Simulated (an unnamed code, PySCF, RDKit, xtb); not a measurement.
# Solving C2FLi, step by step, part 2 of 2

Task: start from the formula C2FLi, draw up candidate structures, narrow them down in stages, and characterise the one that lies lowest at 200 K.

xtb, the unnamed code and PySCF; isolated molecules. The steps go on from the part before.

**13. Electronic excitations (TD-CAM-B3LYP/def2-SVPD)**

An in-house driver calls PySCF's response routines at TD-CAM-B3LYP/def2-SVPD; it has no typed input.

Standard output:

```text
coarse grid: 4336 points
cycle   1  E = -183.1553205821  dE =  4.015e-01  |g| = 6.078e-01  |ddm| = 2.879e+00
cycle   2  E = -183.0609841040  dE =  9.434e-02  |g| = 8.511e-01  |ddm| = 1.446e+00
cycle   3  E = -183.2437806138  dE = -1.828e-01  |g| = 1.199e-01  |ddm| = 8.348e-01
cycle   4  E = -183.2471422562  dE = -3.362e-03  |g| = 3.211e-02  |ddm| = 1.589e-01
cycle   5  E = -183.2473086043  dE = -1.663e-04  |g| = 1.297e-02  |ddm| = 3.516e-02
cycle   6  E = -183.2473457522  dE = -3.715e-05  |g| = 3.309e-03  |ddm| = 1.938e-02
cycle   7  E = -183.2473495324  dE = -3.780e-06  |g| = 5.484e-04  |ddm| = 7.954e-03
final grid: 44872 points
cycle   8  E = -183.2709604731  dE = -1.724e-05  |g| = 1.649e-03  |ddm| = 7.023e-02
cycle   9  E = -183.2709606210  dE = -1.479e-07  |g| = 1.719e-03  |ddm| = 7.986e-03
cycle  10  E = -183.2709612736  dE = -6.526e-07  |g| = 4.750e-04  |ddm| = 1.540e-03
cycle  11  E = -183.2709613204  dE = -4.674e-08  |g| = 1.333e-04  |ddm| = 9.392e-04
cycle  12  E = -183.2709613255  dE = -5.132e-09  |g| = 6.852e-05  |ddm| = 4.184e-04
cycle  13  E = -183.2709613265  dE = -1.023e-09  |g| = 8.383e-06  |ddm| = 9.619e-05
cycle  14  E = -183.2709613266  dE = -4.269e-11  |g| = 1.358e-06  |ddm| = 3.432e-05
converged SCF energy = -183.2709613266

Static polarisability (au): isotropic 33.463, principal 26.731 26.731 46.928

Singlet excitations
state   eV       nm        f      main configurations
  1   4.3181    287.1   0.01620   H->L 0.83, H-1->L 0.13
  2   4.3181    287.1   0.01620   H-1->L 0.83, H->L 0.13
  3   5.1812    239.3   0.00000   H->L+1 0.35, H-1->L+2 0.35
  4   5.2368    236.8   0.00000   H-1->L+1 0.43, H->L+2 0.43
  5   5.2368    236.8   0.00000   H-1->L+2 0.43, H->L+1 0.43
  6   5.7295    216.4   0.02102   H-2->L 0.93
  7   5.8581    211.6   0.04022   H-1->L+3 0.70, H-1->L+5 0.12, H->L+3 0.11
  8   5.8581    211.6   0.04022   H->L+3 0.70, H->L+5 0.12, H-1->L+3 0.11

Triplet excitations (Tamm-Dancoff, eV): 4.3076 4.3076 4.6923
```

The roots found:

```csv
excited state,energy (eV),strength
1,4.318,0.0162
2,4.318,0.0162
3,5.181,0.0000
4,5.237,0.0000
5,5.237,0.0000
6,5.729,0.0210
7,5.858,0.0402
8,5.858,0.0402
```

**14. NMR shieldings (GIAO PBE0/pcSseg-1)**

An in-house driver calls PySCF's response routines at GIAO PBE0/pcSseg-1; it has no typed input.

Standard output:

```text
coarse grid: 4336 points
cycle   1  E = -183.1279365747  dE =  4.386e-01  |g| = 6.467e-01  |ddm| = 1.895e+00
cycle   2  E = -182.8882054861  dE =  2.397e-01  |g| = 1.111e+00  |ddm| = 1.188e+00
cycle   3  E = -183.2165968688  dE = -3.284e-01  |g| = 2.320e-01  |ddm| = 9.548e-01
cycle   4  E = -183.2297769720  dE = -1.318e-02  |g| = 3.195e-02  |ddm| = 1.900e-01
cycle   5  E = -183.2298967101  dE = -1.197e-04  |g| = 1.527e-02  |ddm| = 1.961e-02
cycle   6  E = -183.2299425554  dE = -4.585e-05  |g| = 3.588e-03  |ddm| = 1.198e-02
cycle   7  E = -183.2299451664  dE = -2.611e-06  |g| = 4.024e-04  |ddm| = 2.943e-03
final grid: 44872 points
cycle   8  E = -183.2506013145  dE = -1.708e-05  |g| = 3.688e-03  |ddm| = 3.196e-02
cycle   9  E = -183.2506004566  dE =  8.579e-07  |g| = 4.345e-03  |ddm| = 6.145e-03
cycle  10  E = -183.2506049734  dE = -4.517e-06  |g| = 1.211e-03  |ddm| = 3.353e-03
cycle  11  E = -183.2506052585  dE = -2.851e-07  |g| = 2.629e-04  |ddm| = 9.482e-04
cycle  12  E = -183.2506052715  dE = -1.305e-08  |g| = 1.427e-04  |ddm| = 2.708e-04
cycle  13  E = -183.2506052759  dE = -4.325e-09  |g| = 7.089e-06  |ddm| = 9.094e-05
cycle  14  E = -183.2506052759  dE = -1.114e-11  |g| = 1.097e-06  |ddm| = 1.136e-05
converged SCF energy = -183.2506052759

GIAO shielding tensors (ppm)
atom      isotropic    diamagn.    paramagn.     s11        s22        s33       span
  0 C       71.542     261.850    -190.308    -36.477    -36.477    287.579    324.056
  1 C      151.099     258.335    -107.237     85.471     85.472    282.353    196.882
  2 F      371.451     473.154    -101.702    312.301    312.304    489.750    177.449
  3 Li      89.250      98.961      -9.711     81.032     81.032    105.688     24.656
```

Isotropic shieldings, averaged over atoms that the bond graph makes equivalent (absolute, not shifts):

```csv
atoms,shielding (ppm)
C1,71.5
C2,151.1
F3,371.5
Li4,89.3
```

**15. The cation at the same geometry (PBE0/def2-TZVPD)**

File input.yaml:

```yaml
basis:
  gaussian: {orbitals: def2-TZVPD}
crystal:
  periodic: [false, false, false]
  atoms:
    - {symbol: C, position_ang: [0.000000, 0.000000, -0.761915]}
    - {symbol: C, position_ang: [0.000000, 0.000000, 0.468734]}
    - {symbol: F, position_ang: [0.000000, 0.000000, -2.048738]}
    - {symbol: Li, position_ang: [0.000000, 0.000000, 2.341919]}
magnetization: {spin_polarized: true, initial_magnetization: 1}
hamiltonian: {xc: pbe0}
total_charge: 1
```

Started as:

```sh
$ dft run input.yaml --threads 1 --pin off --max-ram 2610MiB --events-out events.jsonl --progress --plain --runs-dir runs
```

Standard output:

```text
Warning: RAYON_NUM_THREADS=1 ignored (pool sized by the plan → 1); use --threads N
Functional definition: PBE0
  name "PBE0"
  parameter a = 0.25
  parameter kappa = 0.804
  parameter beta = 0.06672455060314922
  exchange = (1 - a)*pbe_x(kappa = kappa, mu = beta*pi^2/3) + a*exact_x
  correlation = pbe_c(beta = beta)
710 factors; their error is unknown
mean field evaluation 1: about -4974.5969 eV, gradient 4.2e1 eV
mean field evaluation 2: about -4972.9283 eV, gradient 5.2e1 eV
mean field evaluation 4: about -4980.2593 eV, gradient 1.8e0 eV
mean field evaluation 8: about -4980.2758 eV, gradient 1.2e-1 eV
mean field evaluation 16: about -4980.2908 eV, gradient 1.6e-4 eV
mean field -4980.29077747 eV, -183.0223103099 hartree, gradient 6.0e-5 eV, S^2 0.752564; 0 other end points of the search recorded, 0 dependent functions left out
reference -4980.29080427 eV, -183.0223112946 hartree; 12, 11 occupied and 119, 120 virtual orbitals, 710 factors
Total energy: -4980.29080427 eV, -183.0223112946 hartree
```

It took 5.1 s on 1 thread of Arm Neoverse V2, shared host.

Difference from the parent: 8.72 eV.

**16. The anion at the same geometry (PBE0/def2-TZVPD)**

Edit input.yaml of step 15 so:

```diff
@@ -1,3 +1 @@
-basis:
-  gaussian: {orbitals: def2-TZVPD}
 crystal:
@@ -9,4 +7,7 @@
     - {symbol: Li, position_ang: [0.000000, 0.000000, 2.341919]}
+basis:
+  gaussian: {orbitals: def2-TZVPD}
 magnetization: {spin_polarized: true, initial_magnetization: 1}
-hamiltonian: {xc: pbe0}
-total_charge: 1
+total_charge: -1
+hamiltonian: {xc: {name: PBE0}}
+scf: {lower_state_search: "off"}
```

Started as:

```sh
$ dft run input.yaml --threads 1 --pin off --max-ram 2610MiB --events-out events.jsonl --progress --plain --runs-dir runs
```

Standard output (excerpt; [...] marks lines left out):

```text
Warning: RAYON_NUM_THREADS=1 ignored (pool sized by the plan → 1); use --threads N
Functional definition: PBE0
  name "PBE0"
[...]
710 factors; their error is unknown
[...]
mean field -4989.45382903 eV, -183.3590462434 hartree, gradient 5.6e-6 eV, S^2 0.750088; 0 other end points of the search recorded, 0 dependent functions left out
reference -4989.45388924 eV, -183.3590484564 hartree; 13, 12 occupied and 118, 119 virtual orbitals, 710 factors
Total energy: -4989.45388924 eV, -183.3590484564 hartree
Checks for a lower state left out: stability, starts, cluster_reference, orbital_swaps, neighbouring_geometries, increment
```

Run time: 2.8 s. Hardware: 1 thread of Arm Neoverse V2, shared host.

Parent less the species with the added electron: 0.44 eV.

**17. The triplet at the same geometry (PBE0/def2-TZVPD)**

File input.yaml:

```yaml
basis:
  gaussian:
    orbitals: def2-TZVPD
crystal:
  periodic: [false, false, false]
  atoms:
    - {symbol: C, position_ang: [0.000000, 0.000000, -0.761915]}
    - {symbol: C, position_ang: [0.000000, 0.000000, 0.468734]}
    - {symbol: F, position_ang: [0.000000, 0.000000, -2.048738]}
    - {symbol: Li, position_ang: [0.000000, 0.000000, 2.341919]}
magnetization:
  spin_polarized: true
  initial_magnetization: 2
hamiltonian:
  xc: pbe0
```

Started as:

```sh
$ dft run input.yaml --threads 1 --pin off --max-ram 2610MiB --events-out events.jsonl --progress --plain --runs-dir runs
```

Standard output (excerpt; [...] marks lines left out):

```text
Warning: RAYON_NUM_THREADS=1 ignored (pool sized by the plan → 1); use --threads N
Functional definition: PBE0
  name "PBE0"
[...]
710 factors; their error is unknown
[...]
mean field -4984.50939020 eV, -183.1773414679 hartree, gradient 8.2e-6 eV, S^2 2.003232; 15 other end points of the search recorded, 0 dependent functions left out
reference -4984.50942444 eV, -183.1773427263 hartree; 13, 11 occupied and 118, 120 virtual orbitals, 710 factors
Total energy: -4984.50942444 eV, -183.1773427263 hartree
```

Wall time 63 s (1 thread of Arm Neoverse V2, shared host).

It lies 4.50 eV above the singlet.

**18. Stability of the closed-shell solution (PBE0/def2-SVP)**

File calc.py:

```python
# [Li][C]#CF
from pyscf import gto, dft

mol = gto.Mole()
mol.atom = [
    ('C', (0.000000, 0.000000, -0.761915)),
    ('C', (0.000000, 0.000000, 0.468734)),
    ('F', (0.000000, 0.000000, -2.048738)),
    ('Li', (0.000000, 0.000000, 2.341919)),
]
mol.max_memory = 1860
mol.spin = 0
mol.basis = 'def2-svp'
mol.charge = 0
mol.verbose = 3
mol.build()

ks = dft.RKS(mol, xc='pbe0')
ks = ks.density_fit(auxbasis='def2-universal-jkfit')
ks.grids.level = 3
ks.max_cycle = 100
ks.kernel()
if not ks.converged:
    ks = ks.newton().run(ks.mo_coeff, ks.mo_occ)

etot = ks.e_tot
print('E = %.10f Eh' % etot)
mo_i, mo_e, stable_i, stable_e = ks.stability(internal=True, external=True, return_status=True)
print('stable: internal', stable_i, 'external', stable_e)
```

Started as:

```sh
$ OMP_NUM_THREADS=1 python calc.py
```

Standard output:

```text
converged SCF energy = -183.128833664874
E = -183.1288336649 Eh
<class 'pyscf.df.df_jk.DFRKS'> wavefunction is stable in the internal stability analysis
<class 'pyscf.df.df_jk.DFRKS'> wavefunction is stable in the real -> complex stability analysis
<class 'pyscf.df.df_jk.DFRKS'> wavefunction is stable in the RHF/RKS -> UHF/UKS stability analysis
stable: internal True external True
```

**19. Results**

What follows sums up all 2 parts.

| quantity | value |
| --- | --- |
| lowest structure found | [Li][C]#CF, singlet, C∞v |
| funnel | 15 starts, 4 minima at GFN2-xTB, 7 screening runs, 3 relaxed, 1 ranked |
| harmonic wavenumbers, lowest and highest (PBE0-D3(BJ)/def2-SVP) | 132 and 2257 cm⁻¹ |
| rotational constants, same geometry | 0.1483 cm⁻¹ |
| dipole moment (PBE0/def2-TZVPD) | 6.59 D |
| HOMO energy (PBE0/def2-TZVPD) | -6.17 eV |
| LUMO energy (PBE0/def2-TZVPD) | -1.11 eV |
| HOMO–LUMO gap (PBE0/def2-TZVPD) | 5.06 eV |
| lowest excitation (TD-CAM-B3LYP/def2-SVPD) | 4.32 eV (f = 0.016) |
| lowest triplet excitation, same level, Tamm-Dancoff | 4.31 eV |
| vertical ionisation energy | 8.72 eV |
| vertical electron affinity | 0.44 eV |
| vertical triplet less singlet | +4.50 eV |

What this shows: The search ends on `[Li][C]#CF`. Only this structure reached the final ranking, so no rival was compared at the last level. The search is not exhaustive (a finite list of starts, one conformer a finalist), so a lower isomer can't be ruled out. Bonds to the alkali or alkaline-earth atom are largely ionic, and its place along soft bends is ill-defined.
